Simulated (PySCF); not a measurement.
# CH5AlFGa (SMILES F[CH2][AlH][GaH2]): HF/def2-TZVP (density fitting)

What is the vertical ionisation energy of CH5AlFGa at HF/def2-TZVP (density fitting)? Input form: a Python script.

The results are computed with PySCF 2.14.0.

2 further runs of the same task are left out: 2 set aside as unsound or not needed.

**1. The molecule**

The species is CH5AlFGa (9 atoms), meant as a singlet with charge 0. SMILES: `F[CH2][AlH][GaH2]`. Geometry: a GFN2-xTB relaxation, a rough one for these elements and not checked as a minimum. This is one conformer, not always the lowest.

Bond lengths: F1–C2 1.459 Å, C2–Al3 2.063 Å, Al3–Ga4 2.485 Å, C2–H5 1.099 Å, C2–H6 1.099 Å, Al3–H7 1.554 Å, Ga4–H8 1.610 Å, Ga4–H9 1.610 Å. Some angles: F1–C2–Al3 90.4°, C2–Al3–Ga4 91.1°, F1–C2–H5 104.2°, F1–C2–H6 104.2°, Al3–C2–H5 122.6°, Al3–C2–H6 122.8°, C2–Al3–H7 121.5°, Ga4–Al3–H7 147.4°, Al3–Ga4–H8 125.7°, Al3–Ga4–H9 125.0°.

**2. The energy at HF/def2-TZVP (density fitting)**

run.py

```python
# F[CH2][AlH][GaH2]
from pyscf import gto, scf
from pyscf import df

system = gto.M(
    atom='''
F     -1.562218     1.275754    -0.951288
C      0.987250     2.306241    -1.144494
Al     2.413199    -0.784614     0.757100
Ga    -1.888120    -2.619652     1.191605
H      0.844613     4.185951    -0.274577
H      1.265757     2.601756    -3.180730
H      5.283901    -1.056338     1.308238
H     -3.394666    -4.146532    -0.965650
H     -3.949717    -1.762566     3.259796
''',
    basis='def2-tzvp',
    unit='bohr',
    max_memory=1860,
    verbose=4,
)

hf = scf.RHF(system)
hf = hf.density_fit(auxbasis=df.aug_etb(system, beta=2.0))
hf.conv_tol = 1e-10
hf.kernel()
if not hf.converged:
    hf = hf.newton().run(hf.mo_coeff, hf.mo_occ)

e_tot = hf.e_tot
print('E = %.10f Eh' % e_tot)
```

Command:

```
$ OMP_NUM_THREADS=1 python run.py
```

Output:

```text
PySCF version 2.14.0

[INPUT] num. atoms = 9
[INPUT] num. electrons = 64
[INPUT] charge = 0
[INPUT] spin (= nelec alpha-beta = 2S) = 0
[INPUT] symmetry False subgroup None
[INPUT] Mole.unit = bohr
[INPUT] Symbol           X                Y                Z      unit          X                Y                Z       unit  Magmom
[INPUT]  1 F     -0.826690164089   0.675099943540  -0.503399930622 AA   -1.562218000000   1.275754000000  -0.951288000000 Bohr   0.0
[INPUT]  2 C      0.522430201481   1.220410180089  -0.605640142835 AA    0.987250000000   2.306241000000  -1.144494000000 Bohr   0.0
[INPUT]  3 Al     1.277009916215  -0.415199848169   0.400640066388 AA    2.413199000000  -0.784614000000   0.757100000000 Bohr   0.0
[INPUT]  4 Ga    -0.999150075482  -1.386260138941   0.630570210418 AA   -1.888120000000  -2.619652000000   1.191605000000 Bohr   0.0
[INPUT]  5 H      0.446949951647   2.215109875228  -0.145299891043 AA    0.844613000000   4.185951000000  -0.274577000000 Bohr   0.0
[INPUT]  6 H      0.669809758962   1.376789983574  -1.683169830090 AA    1.265757000000   2.601756000000  -3.180730000000 Bohr   0.0
[INPUT]  7 H      2.796119993957  -0.558989996629   0.692289736060 AA    5.283901000000  -1.056338000000   1.308238000000 Bohr   0.0
[INPUT]  8 H     -1.796379885885  -2.194250238751  -0.510999973725 AA   -3.394666000000  -4.146532000000  -0.965650000000 Bohr   0.0
[INPUT]  9 H     -2.090100225983  -0.932709759942   1.725009755448 AA   -3.949717000000  -1.762566000000   3.259796000000 Bohr   0.0

nuclear repulsion = 307.329924695526
number of shells = 71
number of NR pGTOs = 295
number of NR cGTOs = 177
basis = def2-tzvp
ecp = {}
ETB for H: l = 0, exps = 0.20614482 * 2^n , n = 0..8
ETB for H: l = 1, exps = 0.5743097700718665 * 2^n , n = 0..4
ETB for H: l = 2, exps = 1.6 * 2^n , n = 0..0
ETB for Al: l = 0, exps = 0.120083154226 * 2^n , n = 0..16
ETB for Al: l = 1, exps = 0.11791760094847326 * 2^n , n = 0..14
ETB for Al: l = 2, exps = 0.115791100784 * 2^n , n = 0..12
ETB for Al: l = 3, exps = 0.16032973639985815 * 2^n , n = 0..8
ETB for Al: l = 4, exps = 0.222 * 2^n , n = 0..3
ETB for C: l = 0, exps = 0.190328880056 * 2^n , n = 0..14
ETB for C: l = 1, exps = 0.19565806838574792 * 2^n , n = 0..11
ETB for C: l = 2, exps = 0.20113647342 * 2^n , n = 0..8
ETB for C: l = 3, exps = 0.35766296578639506 * 2^n , n = 0..5
ETB for C: l = 4, exps = 0.636 * 2^n , n = 0..2
ETB for Ga: l = 0, exps = 0.143960304064 * 2^n , n = 0..19
ETB for Ga: l = 1, exps = 0.13450593646970077 * 2^n , n = 0..17
ETB for Ga: l = 2, exps = 0.125672469666 * 2^n , n = 0..15
ETB for Ga: l = 3, exps = 0.16920838837117577 * 2^n , n = 0..12
ETB for Ga: l = 4, exps = 0.22782618 * 2^n , n = 0..9
ETB for Ga: l = 5, exps = 0.3758117060115903 * 2^n , n = 0..4
ETB for Ga: l = 6, exps = 0.6199219 * 2^n , n = 0..0
ETB for F: l = 0, exps = 0.48055959396 * 2^n , n = 0..14
ETB for F: l = 1, exps = 0.4561740925071388 * 2^n , n = 0..11
ETB for F: l = 2, exps = 0.4330260082 * 2^n , n = 0..9
ETB for F: l = 3, exps = 0.860508264935323 * 2^n , n = 0..5
ETB for F: l = 4, exps = 1.71 * 2^n , n = 0..2

******** <class 'pyscf.df.df_jk.DFRHF'> ********
method = DFRHF
initial guess = minao
damping factor = 0
level_shift factor = 0
DIIS = <class 'pyscf.scf.diis.CDIIS'>
diis_start_cycle = 1
diis_space = 8
diis_damp = 0
SCF conv_tol = 1e-10
SCF conv_tol_grad = None
SCF max_cycles = 50
direct_scf = False
Set gradient conv threshold to 1e-05
Initial guess from minao.
******** <class 'pyscf.df.df.DF'> ********
auxbasis = {'H': [[0, [np.float64(52.77307392), 1]], [0, [np.float64(26.38653696), 1]], [0, [np.float64(13.19326848), 1]], [0, [np.float64(6.59663424), 1]], [0, [np.float64(3.29831712), 1]], [0, [np.float64(1.64915856), 1]], [0, [np.float64(0.82457928), 1]], [0, [np.float64(0.41228964), 1]], [0, [np.float64(0.20614482), 1]], [1, [np.float64(9.188956321149863), 1]], [1, [np.float64(4.594478160574932), 1]], [1, [np.float64(2.297239080287466), 1]], [1, [np.float64(1.148619540143733), 1]], [1, [np.float64(0.5743097700718665), 1]], [2, [np.float64(1.6), 1]]], 'Al': [[0, [np.float64(7869.769595355136), 1]], [0, [np.float64(3934.884797677568), 1]], [0, [np.float64(1967.442398838784), 1]], [0, [np.float64(983.721199419392), 1]], [0, [np.float64(491.860599709696), 1]], [0, [np.float64(245.930299854848), 1]], [0, [np.float64(122.965149927424), 1]], [0, [np.float64(61.482574963712), 1]], [0, [np.float64(30.741287481856), 1]], [0, [np.float64(15.370643740928), 1]], [0, [np.float64(7.685321870464), 1]], [0, [np.float64(3.842660935232), 1]], [0, [np.float64(1.921330467616), 1]], [0, [np.float64(0.960665233808), 1]], [0, [np.float64(0.480332616904), 1]], [0, [np.float64(0.240166308452), 1]], [0, [np.float64(0.120083154226), 1]], [1, [np.float64(1931.9619739397858), 1]], [1, [np.float64(965.9809869698929), 1]], [1, [np.float64(482.99049348494646), 1]], [1, [np.float64(241.49524674247323), 1]], [1, [np.float64(120.74762337123661), 1]], [1, [np.float64(60.37381168561831), 1]], [1, [np.float64(30.186905842809153), 1]], [1, [np.float64(15.093452921404577), 1]], [1, [np.float64(7.546726460702288), 1]], [1, [np.float64(3.773363230351144), 1]], [1, [np.float64(1.886681615175572), 1]], [1, [np.float64(0.943340807587786), 1]], [1, [np.float64(0.471670403793893), 1]], [1, [np.float64(0.2358352018969465), 1]], [1, [np.float64(0.11791760094847326), 1]], [2, [np.float64(474.280348811264), 1]], [2, [np.float64(237.140174405632), 1]], [2, [np.float64(118.570087202816), 1]], [2, [np.float64(59.285043601408), 1]], [2, [np.float64(29.642521800704), 1]], [2, [np.float64(14.821260900352), 1]], [2, [np.float64(7.410630450176), 1]], [2, [np.float64(3.705315225088), 1]], [2, [np.float64(1.852657612544), 1]], [2, [np.float64(0.926328806272), 1]], [2, [np.float64(0.463164403136), 1]], [2, [np.float64(0.231582201568), 1]], [2, [np.float64(0.115791100784), 1]], [3, [np.float64(41.044412518363686), 1]], [3, [np.float64(20.522206259181843), 1]], [3, [np.float64(10.261103129590921), 1]], [3, [np.float64(5.130551564795461), 1]], [3, [np.float64(2.5652757823977304), 1]], [3, [np.float64(1.2826378911988652), 1]], [3, [np.float64(0.6413189455994326), 1]], [3, [np.float64(0.3206594727997163), 1]], [3, [np.float64(0.16032973639985815), 1]], [4, [np.float64(1.776), 1]], [4, [np.float64(0.888), 1]], [4, [np.float64(0.444), 1]], [4, [np.float64(0.222), 1]]], 'C': [[0, [np.float64(3118.348370837504), 1]], [0, [np.float64(1559.174185418752), 1]], [0, [np.float64(779.587092709376), 1]], [0, [np.float64(389.793546354688), 1]], [0, [np.float64(194.896773177344), 1]], [0, [np.float64(97.448386588672), 1]], [0, [np.float64(48.724193294336), 1]], [0, [np.float64(24.362096647168), 1]], [0, [np.float64(12.181048323584), 1]], [0, [np.float64(6.090524161792), 1]], [0, [np.float64(3.045262080896), 1]], [0, [np.float64(1.522631040448), 1]], [0, [np.float64(0.761315520224), 1]], [0, [np.float64(0.380657760112), 1]], [0, [np.float64(0.190328880056), 1]], [1, [np.float64(400.70772405401175), 1]], [1, [np.float64(200.35386202700587), 1]], [1, [np.float64(100.17693101350294), 1]], [1, [np.float64(50.08846550675147), 1]], [1, [np.float64(25.044232753375734), 1]], [1, [np.float64(12.522116376687867), 1]], [1, [np.float64(6.261058188343934), 1]], [1, [np.float64(3.130529094171967), 1]], [1, [np.float64(1.5652645470859834), 1]], [1, [np.float64(0.7826322735429917), 1]], [1, [np.float64(0.39131613677149585), 1]], [1, [np.float64(0.19565806838574792), 1]], [2, [np.float64(51.49093719552), 1]], [2, [np.float64(25.74546859776), 1]], [2, [np.float64(12.87273429888), 1]], [2, [np.float64(6.43636714944), 1]], [2, [np.float64(3.21818357472), 1]], [2, [np.float64(1.60909178736), 1]], [2, [np.float64(0.80454589368), 1]], [2, [np.float64(0.40227294684), 1]], [2, [np.float64(0.20113647342), 1]], [3, [np.float64(11.445214905164642), 1]], [3, [np.float64(5.722607452582321), 1]], [3, [np.float64(2.8613037262911605), 1]], [3, [np.float64(1.4306518631455802), 1]], [3, [np.float64(0.7153259315727901), 1]], [3, [np.float64(0.35766296578639506), 1]], [4, [np.float64(2.544), 1]], [4, [np.float64(1.272), 1]], [4, [np.float64(0.636), 1]]], 'Ga': [[0, [np.float64(75476.65989710644), 1]], [0, [np.float64(37738.32994855322), 1]], [0, [np.float64(18869.16497427661), 1]], [0, [np.float64(9434.582487138305), 1]], [0, [np.float64(4717.291243569152), 1]], [0, [np.float64(2358.645621784576), 1]], [0, [np.float64(1179.322810892288), 1]], [0, [np.float64(589.661405446144), 1]], [0, [np.float64(294.830702723072), 1]], [0, [np.float64(147.415351361536), 1]], [0, [np.float64(73.707675680768), 1]], [0, [np.float64(36.853837840384), 1]], [0, [np.float64(18.426918920192), 1]], [0, [np.float64(9.213459460096), 1]], [0, [np.float64(4.606729730048), 1]], [0, [np.float64(2.303364865024), 1]], [0, [np.float64(1.151682432512), 1]], [0, [np.float64(0.575841216256), 1]], [0, [np.float64(0.287920608128), 1]], [0, [np.float64(0.143960304064), 1]], [1, [np.float64(17629.96210495662), 1]], [1, [np.float64(8814.98105247831), 1]], [1, [np.float64(4407.490526239155), 1]], [1, [np.float64(2203.7452631195774), 1]], [1, [np.float64(1101.8726315597887), 1]], [1, [np.float64(550.9363157798944), 1]], [1, [np.float64(275.4681578899472), 1]], [1, [np.float64(137.7340789449736), 1]], [1, [np.float64(68.8670394724868), 1]], [1, [np.float64(34.4335197362434), 1]], [1, [np.float64(17.2167598681217), 1]], [1, [np.float64(8.60837993406085), 1]], [1, [np.float64(4.304189967030425), 1]], [1, [np.float64(2.1520949835152123), 1]], [1, [np.float64(1.0760474917576062), 1]], [1, [np.float64(0.5380237458788031), 1]], [1, [np.float64(0.26901187293940154), 1]], [1, [np.float64(0.13450593646970077), 1]], [2, [np.float64(4118.035486015488), 1]], [2, [np.float64(2059.017743007744), 1]], [2, [np.float64(1029.508871503872), 1]], [2, [np.float64(514.754435751936), 1]], [2, [np.float64(257.377217875968), 1]], [2, [np.float64(128.688608937984), 1]], [2, [np.float64(64.344304468992), 1]], [2, [np.float64(32.172152234496), 1]], [2, [np.float64(16.086076117248), 1]], [2, [np.float64(8.043038058624), 1]], [2, [np.float64(4.021519029312), 1]], [2, [np.float64(2.010759514656), 1]], [2, [np.float64(1.005379757328), 1]], [2, [np.float64(0.502689878664), 1]], [2, [np.float64(0.251344939332), 1]], [2, [np.float64(0.125672469666), 1]], [3, [np.float64(693.077558768336), 1]], [3, [np.float64(346.538779384168), 1]], [3, [np.float64(173.269389692084), 1]], [3, [np.float64(86.634694846042), 1]], [3, [np.float64(43.317347423021), 1]], [3, [np.float64(21.6586737115105), 1]], [3, [np.float64(10.82933685575525), 1]], [3, [np.float64(5.414668427877625), 1]], [3, [np.float64(2.7073342139388124), 1]], [3, [np.float64(1.3536671069694062), 1]], [3, [np.float64(0.6768335534847031), 1]], [3, [np.float64(0.33841677674235154), 1]], [3, [np.float64(0.16920838837117577), 1]], [4, [np.float64(116.64700416), 1]], [4, [np.float64(58.32350208), 1]], [4, [np.float64(29.16175104), 1]], [4, [np.float64(14.58087552), 1]], [4, [np.float64(7.29043776), 1]], [4, [np.float64(3.64521888), 1]], [4, [np.float64(1.82260944), 1]], [4, [np.float64(0.91130472), 1]], [4, [np.float64(0.45565236), 1]], [4, [np.float64(0.22782618), 1]], [5, [np.float64(6.012987296185445), 1]], [5, [np.float64(3.0064936480927225), 1]], [5, [np.float64(1.5032468240463612), 1]], [5, [np.float64(0.7516234120231806), 1]], [5, [np.float64(0.3758117060115903), 1]], [6, [np.float64(0.6199219), 1]]], 'F': [[0, [np.float64(7873.48838744064), 1]], [0, [np.float64(3936.74419372032), 1]], [0, [np.float64(1968.37209686016), 1]], [0, [np.float64(984.18604843008), 1]], [0, [np.float64(492.09302421504), 1]], [0, [np.float64(246.04651210752), 1]], [0, [np.float64(123.02325605376), 1]], [0, [np.float64(61.51162802688), 1]], [0, [np.float64(30.75581401344), 1]], [0, [np.float64(15.37790700672), 1]], [0, [np.float64(7.68895350336), 1]], [0, [np.float64(3.84447675168), 1]], [0, [np.float64(1.92223837584), 1]], [0, [np.float64(0.96111918792), 1]], [0, [np.float64(0.48055959396), 1]], [1, [np.float64(934.2445414546203), 1]], [1, [np.float64(467.12227072731014), 1]], [1, [np.float64(233.56113536365507), 1]], [1, [np.float64(116.78056768182753), 1]], [1, [np.float64(58.39028384091377), 1]], [1, [np.float64(29.195141920456884), 1]], [1, [np.float64(14.597570960228442), 1]], [1, [np.float64(7.298785480114221), 1]], [1, [np.float64(3.6493927400571105), 1]], [1, [np.float64(1.8246963700285552), 1]], [1, [np.float64(0.9123481850142776), 1]], [1, [np.float64(0.4561740925071388), 1]], [2, [np.float64(221.7093161984), 1]], [2, [np.float64(110.8546580992), 1]], [2, [np.float64(55.4273290496), 1]], [2, [np.float64(27.7136645248), 1]], [2, [np.float64(13.8568322624), 1]], [2, [np.float64(6.9284161312), 1]], [2, [np.float64(3.4642080656), 1]], [2, [np.float64(1.7321040328), 1]], [2, [np.float64(0.8660520164), 1]], [2, [np.float64(0.4330260082), 1]], [3, [np.float64(27.536264477930334), 1]], [3, [np.float64(13.768132238965167), 1]], [3, [np.float64(6.884066119482584), 1]], [3, [np.float64(3.442033059741292), 1]], [3, [np.float64(1.721016529870646), 1]], [3, [np.float64(0.860508264935323), 1]], [4, [np.float64(6.84), 1]], [4, [np.float64(3.42), 1]], [4, [np.float64(1.71), 1]]]}
init E= -2304.79006677675
  HOMO = -0.211629890727735  LUMO = -0.00712965582770326  gap/eV = 5.56473
cycle= 1 E= -2305.31170258374  delta_E= -0.522  |g|= 0.556  |ddm|= 2.12
  HOMO = -0.353960738389987  LUMO = 0.00213598710284305  gap/eV = 9.68989
cycle= 2 E= -2305.37390178533  delta_E= -0.0622  |g|= 0.377  |ddm|= 0.619
  HOMO = -0.341874424745731  LUMO = 0.018729804732139  gap/eV = 9.81254
cycle= 3 E= -2305.39226754177  delta_E= -0.0184  |g|= 0.0562  |ddm|= 0.184
  HOMO = -0.338001752255523  LUMO = 0.0280148950764087  gap/eV = 9.95982
cycle= 4 E= -2305.39378983563  delta_E= -0.00152  |g|= 0.014  |ddm|= 0.104
  HOMO = -0.340314761215251  LUMO = 0.0267618241200325  gap/eV = 9.98866
cycle= 5 E= -2305.39387053612  delta_E= -8.07e-05  |g|= 0.00386  |ddm|= 0.0236
  HOMO = -0.340774305517357  LUMO = 0.02651690663264  gap/eV = 9.99450
cycle= 6 E= -2305.39387569035  delta_E= -5.15e-06  |g|= 0.00137  |ddm|= 0.00578
  HOMO = -0.340763718127901  LUMO = 0.0265482399994976  gap/eV = 9.99507
cycle= 7 E= -2305.39387624484  delta_E= -5.54e-07  |g|= 0.000499  |ddm|= 0.00183
  HOMO = -0.340770129089511  LUMO = 0.0265648441504409  gap/eV = 9.99569
cycle= 8 E= -2305.39387635218  delta_E= -1.07e-07  |g|= 0.000144  |ddm|= 0.000826
  HOMO = -0.340775900845139  LUMO = 0.0265620069332968  gap/eV = 9.99577
cycle= 9 E= -2305.39387636807  delta_E= -1.59e-08  |g|= 4.43e-05  |ddm|= 0.000313
  HOMO = -0.340774466443902  LUMO = 0.0265619337886473  gap/eV = 9.99573
cycle= 10 E= -2305.39387636953  delta_E= -1.45e-09  |g|= 1.2e-05  |ddm|= 8.59e-05
  HOMO = -0.340773773512807  LUMO = 0.0265620558158688  gap/eV = 9.99572
cycle= 11 E= -2305.39387636963  delta_E= -1.04e-10  |g|= 3.28e-06  |ddm|= 2.47e-05
  HOMO = -0.340773987012566  LUMO = 0.0265617569631357  gap/eV = 9.99571
cycle= 12 E= -2305.39387636964  delta_E= -6.37e-12  |g|= 7.56e-07  |ddm|= 8.17e-06
  HOMO = -0.340773958459578  LUMO = 0.0265617896348952  gap/eV = 9.99571
Extra cycle  E= -2305.39387636965  delta_E= -1.09e-11  |g|= 3.74e-07  |ddm|= 1.21e-06
converged SCF energy = -2305.39387636965
E = -2305.3938763696 Eh
```

Wall time 9.3 s (1 thread of Arm Neoverse V1, shared host); peak memory 0.39 GiB.

**3. The doublet cation at the same level**

job.py

```python
from pyscf import gto, scf
from pyscf import df

mol = gto.Mole()
mol.atom = '''
F     -1.562218     1.275754    -0.951288
C      0.987250     2.306241    -1.144494
Al     2.413199    -0.784614     0.757100
Ga    -1.888120    -2.619652     1.191605
H      0.844613     4.185951    -0.274577
H      1.265757     2.601756    -3.180730
H      5.283901    -1.056338     1.308238
H     -3.394666    -4.146532    -0.965650
H     -3.949717    -1.762566     3.259796
'''
mol.spin = 1
mol.max_memory = 1860
mol.verbose = 3
mol.basis = 'def2-tzvp'
mol.charge = 1
mol.unit = 'bohr'
mol.build()

myscf = scf.UHF(mol)
myscf = myscf.density_fit(auxbasis=df.aug_etb(mol, beta=2.0))
myscf.conv_tol = 1e-10
myscf.kernel()
if not myscf.converged:
    myscf = myscf.newton().run(myscf.mo_coeff, myscf.mo_occ)

etot = myscf.e_tot
print('E = %.10f Eh' % etot)
```

Command:

```
$ OMP_NUM_THREADS=1 python job.py
```

Output:

```text
converged SCF energy = -2305.08894880612  <S^2> = 0.76773257  2S+1 = 2.0176546
E = -2305.0889488061 Eh
```

Wall time 32 s (1 thread of Arm Neoverse V1, shared host); peak memory 0.39 GiB.

**4. Results**

At HF/def2-TZVP (density fitting):

```
                                          quantity           value
                    singlet CH5AlFGa: total energy  -2305.39388 Eh
                   singlet CH5AlFGa: dipole moment          3.22 D
                     singlet CH5AlFGa: HOMO energy        -9.27 eV
                     singlet CH5AlFGa: LUMO energy         0.72 eV
                   singlet CH5AlFGa: HOMO–LUMO gap        10.00 eV
                      doublet cation: total energy  -2305.08895 Eh
doublet cation: HOMO energy (highest over α and β)       -15.74 eV
 doublet cation: LUMO energy (lowest over α and β)        -7.39 eV
                              doublet cation: ⟨S²⟩           0.768
vertical ionisation energy (to the doublet cation)        8.298 eV
```

Removing an electron at fixed nuclei costs 8.30 eV (801 kJ/mol). The negative HOMO energy of the first species, 9.27 eV, lies 0.98 eV above that difference. Mulliken charges (singlet CH5AlFGa) run from -0.34 on F1 to +0.47 on Al3; they depend strongly on the basis. Mulliken charges (doublet cation) run from -0.32 on F1 to +0.72 on Al3.
